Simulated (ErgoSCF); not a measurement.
# CaO (Calcium monoxide): a chain of runs

Aim: a single-point energy (singlet CaO, HF/def2-SVPD), then the energy (doublet CaO−, UHF/def2-SVPD) of CaO. 

Program for the calculation: ErgoSCF 3.8.

6 further runs of the same task are left out: 6 that didn't finish. Runs told in other sessions of the task aren't counted.

### 1 The molecule

CaO has 2 atoms, charge 0, and is taken as a singlet. SMILES: `[O]=[Ca]`. Geometry: a GFN2-xTB relaxation, a rough one for these elements and not checked as a minimum.

Bond lengths: O1–Ca2 1.846 Å.

### 2 A single-point energy at HF/def2-SVPD (threshold j 1e-07, threshold k 1e-07) (run 1)

Contents of input.xyz:

```xyz
2
CaO
O      0.000000     0.000000     0.000000
Ca     0.000000     0.000000     1.845680
```

Contents of input.ego:

```
set_nthreads("env")
molecule "input.xyz"
charge = 0
scf.use_diagonalization = 1
scf.output_mulliken_pop = 1
tmpdir = "."
basis = "def2-SVPD"
J_K.threshold_2el_K = 1e-07
scf.max_number_of_iterations = 70
J_K.threshold_2el_J = 1e-07
run "HF"
```

The basis set def2-SVPD is read from a file made from the Basis Set Exchange's data (not shown).

The run is started by

```
$ ergo input.ego
```

The program printed:

```text
INMA ERGO version 3.8
INMA reading input from file input.ego
INMA  charge := 0
INMA  use_diagonalization := 1
INMA  output_mulliken_pop := 1
INMA  basis := def2-SVPD
INMA Basis really set to def2-SVPD
INMA  threshold_2el_K := 1e-07
INMA  max_number_of_iterations := 70
INMA  threshold_2el_J := 1e-07
INMA running HF
INMA Running HF
INSC SCF_general constructor, number of basis functions: 50
INSC Min internuclear distance:      3.48783 a.u.  =      1.84568 Angstrom
INSC Max internuclear distance:      3.48783 a.u.  =      1.84568 Angstrom
INSC Euclidean norm of overlap matrix =          3.77784988726  (acc 1.49e-08)
INSC Euclidean norm of invCholFactor after truncation =         27.55068354137
INSC Beginning of SCF cycle 1
INSC nuclearEnergy, energy_2el, energy = 45.873799, 129.721457, -326.988242
INSC Energy   1 =       -326.98824199974
INSC maxabs FDS-SDF is     23.2
INDE E_HOMO =         -4.68400948841
INDE E_LUMO =         -4.68400948300
INSC Beginning of SCF cycle 2
INSC nuclearEnergy, energy_2el, energy = 45.873799, 378.766747, -729.721593
INSC Energy   2 =       -729.72159283843
INSC maxabs FDS-SDF is     0.52
INSC using DIIS to get combined Fock matrix, number of iters used for DIIS:  2
INDE E_HOMO =         -0.49538735013
INDE E_LUMO =         -0.37663384987
INSC Beginning of SCF cycle 3
INSC nuclearEnergy, energy_2el, energy = 45.873799, 290.705716, -706.426159
INSC Energy   3 =       -706.42615939639  ( diff     23.295433442042167 )
INSC maxabs FDS-SDF is     1.85
INSC restarting DIIS because energy did not improve.
INSC mixing best Fock matrix so far with next one, stepLength =   0.400000
INDE E_HOMO =         -2.15300549405
INDE E_LUMO =         -2.02836686656
INSC Beginning of SCF cycle 4
INSC nuclearEnergy, energy_2el, energy = 45.873799, 361.029418, -743.930473
[... 7 lines left out ...]
INSC nuclearEnergy, energy_2el, energy = 45.873799, 346.144654, -748.075266
[... 7 lines left out ...]
INSC nuclearEnergy, energy_2el, energy = 45.873799, 338.099323, -750.941634
[... 7 lines left out ...]
INSC nuclearEnergy, energy_2el, energy = 45.873799, 333.041394, -751.296829
[... 7 lines left out ...]
INSC nuclearEnergy, energy_2el, energy = 45.873799, 330.364868, -751.379908
[... 6 lines left out ...]
INSC nuclearEnergy, energy_2el, energy = 45.873799, 328.044151, -751.399486
[... 6 lines left out ...]
INSC nuclearEnergy, energy_2el, energy = 45.873799, 328.388921, -751.400295
[... 7 lines left out ...]
INSC nuclearEnergy, energy_2el, energy = 45.873799, 328.213583, -751.401049
[... 8 lines left out ...]
INSC nuclearEnergy, energy_2el, energy = 45.873799, 328.213583, -751.401049
[... 8 lines left out ...]
INSC nuclearEnergy, energy_2el, energy = 45.873799, 328.213583, -751.401049
[... 8 lines left out ...]
INSC nuclearEnergy, energy_2el, energy = 45.873799, 328.213583, -751.401049
[... 8 lines left out ...]
INSC nuclearEnergy, energy_2el, energy = 45.873799, 328.213583, -751.401049
[... 8 lines left out ...]
INSC nuclearEnergy, energy_2el, energy = 45.873799, 328.213583, -751.401049
[... 7 lines left out ...]
INSC Beginning of SCF cycle 67
INSC nuclearEnergy, energy_2el, energy = 45.873799, 328.213583, -751.401049
INSC Energy  67 =       -751.40104944737  ( diff      0.000000005037691 )
INSC maxabs FDS-SDF is 1.49e-05
INSC reset stepLength to   0.400000, restartCount = 3
INSC restarting DIIS because energy did not improve.
INSC changing stepLength from   0.400000 to   0.200000
INSC mixing best Fock matrix so far with next one, stepLength =   0.200000
INDE E_HOMO =         -0.27976838843
INDE E_LUMO =         -0.02667381424
INSC Beginning of SCF cycle 68
INSC nuclearEnergy, energy_2el, energy = 45.873799, 328.213585, -751.401049
INSC Energy  68 =       -751.40104944790  ( diff      0.000000004511094 )
INSC maxabs FDS-SDF is 1.44e-05
INSC restarting DIIS because energy did not improve.
INSC changing stepLength from   0.200000 to   0.100000
INSC mixing best Fock matrix so far with next one, stepLength =   0.100000
INDE E_HOMO =         -0.27976758744
INDE E_LUMO =         -0.02667396701
INSC Beginning of SCF cycle 69
INSC nuclearEnergy, energy_2el, energy = 45.873799, 328.213584, -751.401049
INSC Energy  69 =       -751.40104944764  ( diff      0.000000004770300 )
INSC maxabs FDS-SDF is 1.47e-05
INSC restarting DIIS because energy did not improve.
INSC changing stepLength from   0.100000 to   0.050000
INSC mixing best Fock matrix so far with next one, stepLength =   0.050000
INDE E_HOMO =         -0.27976718695
INDE E_LUMO =         -0.02667404340
INSC Beginning of SCF cycle 70
INSC nuclearEnergy, energy_2el, energy = 45.873799, 328.213584, -751.401049
INSC Energy  70 =       -751.40104944751  ( diff      0.000000004902290 )
INSC maxabs FDS-SDF is 1.48e-05
TISC Main SCF loop took     21.73 usr cpu s       0.11 sys cpu s      21.88 wall s
INSC SCF: dipole_moment_x [atomic units] =       0.00000000
INSC SCF: dipole_moment_y [atomic units] =      -0.00000000
INSC SCF: dipole_moment_z [atomic units] =       4.62233229
INSC Sum of Mulliken charges (electrons):      28.0000000
INSC Mulliken charge of atom 0 =      -1.4353793
INSC Mulliken charge of atom 1 =       1.4353793
INSC Sum of Mulliken atomic charges:       0.0000000
```

Wall time 23 s (1 thread of Arm Neoverse V2, shared host); peak memory 0.26 GiB.

The run stopped without converging.

### 3 The doublet anion: the energy at UHF/def2-SVPD (threshold j 1e-07, threshold k 1e-07) (run 2)

input.xyz is that of step 2.

Contents of input.ego:

```
set_nthreads("env")
molecule "input.xyz"
J_K.threshold_2el_J = 1e-07
J_K.threshold_2el_K = 1e-07
charge = -1
spin_polarization = 1
scf.use_diagonalization = 1
scf.output_mulliken_pop = 1
scf.max_number_of_iterations = 70
tmpdir = "."
basis = "def2-SVPD"
run "HF"
```

The basis set def2-SVPD is read from a file made from the Basis Set Exchange's data (not shown).

The run is started by

```
$ ergo < input.ego
```

The program printed:

```text
INMA ERGO version 3.8
INMA  threshold_2el_J := 1e-07
INMA  threshold_2el_K := 1e-07
INMA  charge := -1
INMA  spin_polarization := 1
INMA  use_diagonalization := 1
INMA  output_mulliken_pop := 1
INMA  max_number_of_iterations := 70
INMA  basis := def2-SVPD
INMA Basis really set to def2-SVPD
INMA running HF
INMA Running HF
INSC SCF_general constructor, number of basis functions: 50
INSC Min internuclear distance:      3.48783 a.u.  =      1.84568 Angstrom
INSC Max internuclear distance:      3.48783 a.u.  =      1.84568 Angstrom
INSC Euclidean norm of overlap matrix =          3.77784988726  (acc 1.49e-08)
INSC Euclidean norm of invCholFactor after truncation =         27.55068354137
INSC Beginning of SCF cycle 1
INSC nuclearEnergy, energy_2el, energy = 45.873799, 139.142647, -335.516463
INSC Energy   1 =       -335.51646263214
INSC maxabs FDS-SDF (alpha) is     12.4
INSC maxabs FDS-SDF (beta ) is     11.6
INDE E_HOMO =         -4.35164502786
INDE E_LUMO =         -2.14850175525
INDE E_HOMO =         -4.33000766957
INDE E_LUMO =         -4.33000766370
INSC <S2>_exact =   0.750, <S2> =          0.75001122701
INSC Beginning of SCF cycle 2
INSC nuclearEnergy, energy_2el, energy = 45.873799, 395.519945, -727.249377
INSC Energy   2 =       -727.24937665489
INSC maxabs FDS-SDF (alpha) is    0.265
INSC maxabs FDS-SDF (beta ) is    0.266
INSC using DIIS to get combined Fock matrix, number of iters used for DIIS:  2
INDE E_HOMO =         -0.14220594992
INDE E_LUMO =         -0.14154852139
INDE E_HOMO =         -0.26434400183
INDE E_LUMO =         -0.14126832562
INSC <S2>_exact =   0.750, <S2> =          0.75001000980
INSC Beginning of SCF cycle 3
INSC nuclearEnergy, energy_2el, energy = 45.873799, 299.597192, -704.261176
[... 11 lines left out ...]
INSC nuclearEnergy, energy_2el, energy = 45.873799, 369.108500, -746.721031
[... 11 lines left out ...]
INSC nuclearEnergy, energy_2el, energy = 45.873799, 359.031902, -748.785028
[... 11 lines left out ...]
INSC nuclearEnergy, energy_2el, energy = 45.873799, 350.781883, -750.597377
[... 11 lines left out ...]
INSC nuclearEnergy, energy_2el, energy = 45.873799, 333.656752, -751.379529
[... 11 lines left out ...]
INSC nuclearEnergy, energy_2el, energy = 45.873799, 332.951195, -751.413868
[... 10 lines left out ...]
INSC nuclearEnergy, energy_2el, energy = 45.873799, 332.435093, -751.428538
[... 10 lines left out ...]
INSC nuclearEnergy, energy_2el, energy = 45.873799, 332.726602, -751.431263
[... 11 lines left out ...]
INSC nuclearEnergy, energy_2el, energy = 45.873799, 332.908198, -751.432828
[... 12 lines left out ...]
INSC nuclearEnergy, energy_2el, energy = 45.873799, 332.908198, -751.432828
[... 13 lines left out ...]
INSC nuclearEnergy, energy_2el, energy = 45.873799, 332.908198, -751.432828
[... 12 lines left out ...]
INSC nuclearEnergy, energy_2el, energy = 45.873799, 332.908198, -751.432828
[... 12 lines left out ...]
INSC nuclearEnergy, energy_2el, energy = 45.873799, 332.908198, -751.432828
[... 12 lines left out ...]
INSC nuclearEnergy, energy_2el, energy = 45.873799, 332.908198, -751.432828
[... 12 lines left out ...]
INSC nuclearEnergy, energy_2el, energy = 45.873799, 332.908198, -751.432828
[... 12 lines left out ...]
INSC nuclearEnergy, energy_2el, energy = 45.873799, 332.908198, -751.432828
INSC Energy  68 =       -751.43282842988  ( diff      0.000000000896648 )
INSC maxabs FDS-SDF (alpha) is 8.46e-07
INSC maxabs FDS-SDF (beta ) is 9.48e-07
INSC restarting DIIS because energy did not improve.
INSC changing stepLength from   0.006250 to   0.003125
INSC mixing best Fock matrix so far with next one, stepLength =   0.003125
INDE E_HOMO =         -0.03699248320
INDE E_LUMO =          0.14017838508
INDE E_HOMO =         -0.13381090068
INDE E_LUMO =          0.13463340259
INSC <S2>_exact =   0.750, <S2> =          0.75128116572
INSC Beginning of SCF cycle 69
INSC nuclearEnergy, energy_2el, energy = 45.873799, 332.908198, -751.432828
INSC Energy  69 =       -751.43282843078  ( diff      0.000000000000455 )
INSC maxabs FDS-SDF (alpha) is 8.47e-07
INSC maxabs FDS-SDF (beta ) is 9.49e-07
INSC restarting DIIS because energy did not improve.
INSC changing stepLength from   0.003125 to   0.001563
INSC mixing best Fock matrix so far with next one, stepLength =   0.001563
INDE E_HOMO =         -0.03699248316
INDE E_LUMO =          0.14017838496
INDE E_HOMO =         -0.13381090049
INDE E_LUMO =          0.13463340250
INSC <S2>_exact =   0.750, <S2> =          0.75128116562
INSC Beginning of SCF cycle 70
INSC nuclearEnergy, energy_2el, energy = 45.873799, 332.908198, -751.432828
INSC Energy  70 =       -751.43282843078  ( diff      0.000000000001023 )
INSC maxabs FDS-SDF (alpha) is 8.47e-07
INSC maxabs FDS-SDF (beta ) is 9.49e-07
TISC Main SCF loop took     32.24 usr cpu s       0.14 sys cpu s      32.40 wall s
INSC SCF: dipole_moment_x [atomic units] =      -0.00000000
INSC SCF: dipole_moment_y [atomic units] =       0.00000000
INSC SCF: dipole_moment_z [atomic units] =      -1.51527394
INSC Sum of Mulliken charges (electrons):      29.0000000
INSC Mulliken charge of atom 0 =      -1.4965621
INSC Mulliken charge of atom 1 =       0.4965621
INSC Sum of Mulliken atomic charges:      -1.0000000
INSC Mulliken spin density of atom 0 =      -0.0971384
INSC Mulliken spin density of atom 1 =       1.0971384
INSC Sum of Mulliken atomic spin densities:       1.0000000
```

It took 33 s on 1 thread of Arm Neoverse V2, shared host; peak memory 0.26 GiB.

The run stopped without converging.

### 4 What came out

| quantity | value |
| --- | --- |
| run 1, HF/def2-SVPD | no result (not converged) |
| doublet anion | no result (not converged) |

In words: 2 of the 2 runs did not end normally.
